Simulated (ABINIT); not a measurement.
A run of ABINIT 10.8.3 (patched build) is set up as follows.

File run.abi:

```
# Pseudopotentials
pp_dirpath "./"
pseudos "Hf.GGA_PBE-JTH.xml, Ge.GGA_PBE-JTH.xml"

# Structure
acell 3*1.0 Angstrom
rprim
     3.9335093900     0.0000000000     0.0000000000
    -1.9667546900     3.4065190500     0.0000000000
     0.0000000000     0.0000000000     3.5096193900
ntypat 2
znucl 72 32
natom 2
typat 1 2
xcart
     0.0000000000     0.0000000000     3.3161097244
    -0.0000000309     4.2915920500     3.3161097244

# Plane-wave basis
ecut 22.0
pawecutdg 44.0
pawxcdev 0
pawovlp 30

# k points
kptopt 1
ngkpt 8 8 8
nshiftk 1
shiftk 0.0 0.0 0.0

# Exchange and correlation
ixc 11

# Bands and occupations
nband 17
occopt 3
tsmear 0.00183747

# SCF cycle
nstep 100
tolvrs 1.0e-9

# Output
iomode 3
prtwf 0
prtden 0
prteig 0
prtebands 0
```

Potentials or basis: JTH PAW PBE v2.0.

Run with:

```console
$ abinit run.abi > log 2>&1
```

Question: Predict the pressure.

Answer: 36.7 GPa.

Question: Predict the band gap on the k mesh.

Answer: None (metal or under the smearing width).

Stress tensor (GPa, compression positive):
```
59.77  0.00  0.00
 0.00 59.77  0.00
 0.00  0.00 -9.29
```

Caveat: the pressure on the cell as given is tens of GPa; the atomic spheres overlap. The run has no spin-orbit coupling, so splittings on Hf are missing.

The PBE single point behind this (2 atoms in its input) needed 48 s of wall time on one thread of Arm Neoverse V1. The host was shared with other jobs.
